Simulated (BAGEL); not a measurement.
# One shape, several levels: quartet SiNH2ClF

We compute a comparison of 3 runs (UHF/STO-3G, UHF/6-31G*, UHF/6-311+G**) of quartet SiNH2ClF. 

The calculation is run with BAGEL 1.2.2.

30 further runs of the same task are left out: 30 set aside as unsound or not needed.

**1. Starting point**

SiNH2ClF has 6 atoms, charge 0, and is taken as a quartet. SMILES of the parent species: `N[Si](F)Cl`. Geometry: relaxed at PBE0-D4/def2-TZVP. This is one conformer, not always the lowest. That shape belongs to the parent species and isn't relaxed for this state.

Bond lengths: N1–Si2 1.704 Å, Si2–F3 1.597 Å, Si2–Cl4 2.056 Å, N1–H5 1.008 Å, N1–H6 1.009 Å. Angles: N1–Si2–F3 106.5°, N1–Si2–Cl4 107.7°, F3–Si2–Cl4 110.2°, Si2–N1–H5 119.8°, Si2–N1–H6 119.7°, H5–N1–H6 112.0°.

**2. A single-point energy at UHF/STO-3G (density fitting with qzvpp-jkfit) (run 1)**

input.json reads:

```json
{ "bagel" : [

{
  "title" : "molecule",
  "basis" : "sto-3g",
  "df_basis" : "qzvpp-jkfit",
  "angstrom" : true,
  "geometry" : [
    { "atom" : "N", "xyz" : [      -0.453500,       0.751300,       0.053100 ] },
    { "atom" : "Si", "xyz" : [       0.437600,      -0.601100,      -0.475800 ] },
    { "atom" : "F", "xyz" : [       1.950700,      -0.348100,      -0.031300 ] },
    { "atom" : "Cl", "xyz" : [      -0.315600,      -2.258400,       0.480800 ] },
    { "atom" : "H", "xyz" : [      -1.460600,       0.711500,       0.073400 ] },
    { "atom" : "H", "xyz" : [      -0.116400,       1.680800,      -0.146500 ] }
  ]
},

{
  "title" : "uhf",
  "nopen" : 3
},

{
  "title" : "print",
  "file" : "orbitals.molden",
  "orbitals" : true
}

]}
```

Started as:

```
BAGEL_NUM_THREADS=1 BAGEL input.json > input.out
```

The program printed:

```text
* using 1 threads per process

  ===============================================================
  ===============================================================

  *** Geometry ***

  { "atom" : "N", "xyz" : [     -0.856991,      1.419751,      0.100344 ] },
  { "atom" : "Si", "xyz" : [      0.826944,     -1.135914,     -0.899132 ] },
  { "atom" : "F", "xyz" : [      3.686289,     -0.657814,     -0.059148 ] },
  { "atom" : "Cl", "xyz" : [     -0.596398,     -4.267757,      0.908580 ] },
  { "atom" : "H", "xyz" : [     -2.760134,      1.344540,      0.138706 ] },
  { "atom" : "H", "xyz" : [     -0.219964,      3.176252,     -0.276845 ] },

  Number of auxiliary basis functions:      446

  Since a DF basis is specified, we compute 2- and 3-index integrals:
    o Being stored without compression. Storage requirement is 0.003 GB

  Number of basis functions:       30
  Number of electrons      :       49

    * METHOD: MOLECULE                             0.14

  *** Open-shell HF ***

  === Nuclear Repulsion ===
   215.5842678658

      * DIIS with orbital gradients will be used.

  === UHF iteration (sto-3g) ===
      0       -892.72042791          0.02560407           0.03
      1       -892.80682038          0.00795365           0.03
      2       -892.81601423          0.00230747           0.03
[... 18 lines of this table left out ...]
     21       -892.82026304          0.00000001           0.03
    * SCF iteration converged.

    * S^2 (UHF) is 3.7606

    * Permanent dipole moment:
           (    0.792531,    -2.983643,     0.963497) a.u.

    * METHOD: UHF                                  0.84

    * METHOD: PRINT                                0.00

  ===============================================================
```

It took 1.1 s on 1 thread of Arm Neoverse V1, shared host.

**3. A single-point energy at UHF/6-31G(d) (density fitting with qzvpp-jkfit, spherical functions) (run 2)**

input.json reads:

```json
{ "bagel": [

{
  "title": "molecule",
  "basis": "6-31gs.json",
  "df_basis": "qzvpp-jkfit",
  "angstrom": true,
  "geometry": [
    { "atom": "N", "xyz": [   -0.453500,    0.751300,    0.053100 ] },
    { "atom": "Si", "xyz": [    0.437600,   -0.601100,   -0.475800 ] },
    { "atom": "F", "xyz": [    1.950700,   -0.348100,   -0.031300 ] },
    { "atom": "Cl", "xyz": [   -0.315600,   -2.258400,    0.480800 ] },
    { "atom": "H", "xyz": [   -1.460600,    0.711500,    0.073400 ] },
    { "atom": "H", "xyz": [   -0.116400,    1.680800,   -0.146500 ] }
  ]
},
{ "title": "uhf", "charge": 0, "nopen": 3 },
{ "title": "print", "file": "orbitals.molden", "orbitals": true }

]}
```

The basis set 6-31G* is read from a file made from the Basis Set Exchange's data (not shown).

Started as:

```
BAGEL_NUM_THREADS=1 BAGEL input.json > input.out
```

The program printed:

```text
* using 1 threads per process

  ===============================================================
  ===============================================================

  *** Geometry ***

  { "atom" : "N", "xyz" : [     -0.856991,      1.419751,      0.100344 ] },
  { "atom" : "Si", "xyz" : [      0.826944,     -1.135914,     -0.899132 ] },
  { "atom" : "F", "xyz" : [      3.686289,     -0.657814,     -0.059148 ] },
  { "atom" : "Cl", "xyz" : [     -0.596398,     -4.267757,      0.908580 ] },
  { "atom" : "H", "xyz" : [     -2.760134,      1.344540,      0.138706 ] },
  { "atom" : "H", "xyz" : [     -0.219964,      3.176252,     -0.276845 ] },

  Number of auxiliary basis functions:      446

  Since a DF basis is specified, we compute 2- and 3-index integrals:
    o Being stored without compression. Storage requirement is 0.016 GB

  Number of basis functions:       68
  Number of electrons      :       49

    * METHOD: MOLECULE                             0.19

  *** Open-shell HF ***

  === Nuclear Repulsion ===
   215.5842678658

      * DIIS with orbital gradients will be used.

  === UHF iteration (6-31gs.json) ===
      0       -902.99989958          0.04210606           0.09
      1       -903.16774664          0.02935396           0.09
      2       -903.24316945          0.01663319           0.09
[... 28 lines of this table left out ...]
     31       -903.28266654          0.00000001           0.09
    * SCF iteration converged.

    * S^2 (UHF) is 3.7592

    * Permanent dipole moment:
           (    0.543109,    -0.480079,     0.302081) a.u.

    * METHOD: UHF                                  2.87

    * METHOD: PRINT                                0.01

  ===============================================================
```

Wall time 3.3 s (1 thread of Arm Neoverse V1, shared host); peak memory 0.093 GiB.

**4. A single-point energy at UHF/6-311+G(d,p) (density fitting with qzvpp-jkfit) (run 3)**

hf.json reads:

```json
{ "bagel" : [

{
  "title" : "molecule",
  "basis" : "6-311+gss.json",
  "df_basis" : "qzvpp-jkfit",
  "angstrom" : true,
  "geometry" : [
    { "atom" : "N", "xyz" : [   -0.453500,    0.751300,    0.053100 ] },
    { "atom" : "Si", "xyz" : [    0.437600,   -0.601100,   -0.475800 ] },
    { "atom" : "F", "xyz" : [    1.950700,   -0.348100,   -0.031300 ] },
    { "atom" : "Cl", "xyz" : [   -0.315600,   -2.258400,    0.480800 ] },
    { "atom" : "H", "xyz" : [   -1.460600,    0.711500,    0.073400 ] },
    { "atom" : "H", "xyz" : [   -0.116400,    1.680800,   -0.146500 ] }
  ]
},
{
  "title" : "uhf",
  "nopen" : 3
},
{
  "title" : "print",
  "file" : "orbitals.molden",
  "orbitals" : true
}

]}
```

The basis set 6-311+G** is read from a file made from the Basis Set Exchange's data (not shown).

Started as:

```
BAGEL_NUM_THREADS=1 BAGEL hf.json > hf.out
```

The program printed:

```text
* using 1 threads per process

  ===============================================================
  ===============================================================

  *** Geometry ***

  { "atom" : "N", "xyz" : [     -0.856991,      1.419751,      0.100344 ] },
  { "atom" : "Si", "xyz" : [      0.826944,     -1.135914,     -0.899132 ] },
  { "atom" : "F", "xyz" : [      3.686289,     -0.657814,     -0.059148 ] },
  { "atom" : "Cl", "xyz" : [     -0.596398,     -4.267757,      0.908580 ] },
  { "atom" : "H", "xyz" : [     -2.760134,      1.344540,      0.138706 ] },
  { "atom" : "H", "xyz" : [     -0.219964,      3.176252,     -0.276845 ] },

  Number of auxiliary basis functions:      446

  Since a DF basis is specified, we compute 2- and 3-index integrals:
    o Being stored without compression. Storage requirement is 0.048 GB

  Number of basis functions:      116
  Number of electrons      :       49

    * METHOD: MOLECULE                             0.23

  *** Open-shell HF ***

  === Nuclear Repulsion ===
   215.5842678658

      * DIIS with orbital gradients will be used.

  === UHF iteration (6-311+gss.json) ===
      0       -902.80394337          0.06203567           0.17
      1       -902.93892302          0.06147936           0.17
      2       -902.97791358          0.05474345           0.18
[... 25 lines of this table left out ...]
     28       -903.43085217          0.00000001           0.17
    * SCF iteration converged.

    * S^2 (UHF) is 3.7610

    * Permanent dipole moment:
           (   -0.274477,     0.690089,    -0.140096) a.u.

    * METHOD: UHF                                  5.16

    * METHOD: PRINT                                0.03

  ===============================================================
```

Run time: 5.7 s. Hardware: 1 thread of Arm Neoverse V1, shared host; peak memory 0.15 GiB.

**5. The series**

```
run                                                               level  energy (Eh)  dipole moment (D)   ⟨S²⟩  wall time
  1                       UHF/STO-3G (density fitting with qzvpp-jkfit)  -892.820263               8.22  3.761      1.1 s
  2  UHF/6-31G* (density fitting with qzvpp-jkfit, spherical functions)  -903.282667               2.00  3.759      3.3 s
  3                    UHF/6-311+G** (density fitting with qzvpp-jkfit)  -903.430852               1.92  3.761      5.7 s
```

**6. What came out**

| quantity | value |
| --- | --- |
| run 3: total energy | -903.43085 Eh |
| run 3: dipole moment | 1.92 D |
| run 3: ⟨S²⟩ | 3.761 |

The dipole moment (its size) runs from 1.92 D (UHF/6-311+G**) to 8.22 D (UHF/STO-3G). The two dipoles point in opposite directions. So wide a spread suggests that the runs ended on unlike SCF solutions, not only an effect of the method. In run 1 the basis is minimal, so the values are rough. All runs together took 10 s, the longest 5.7 s.
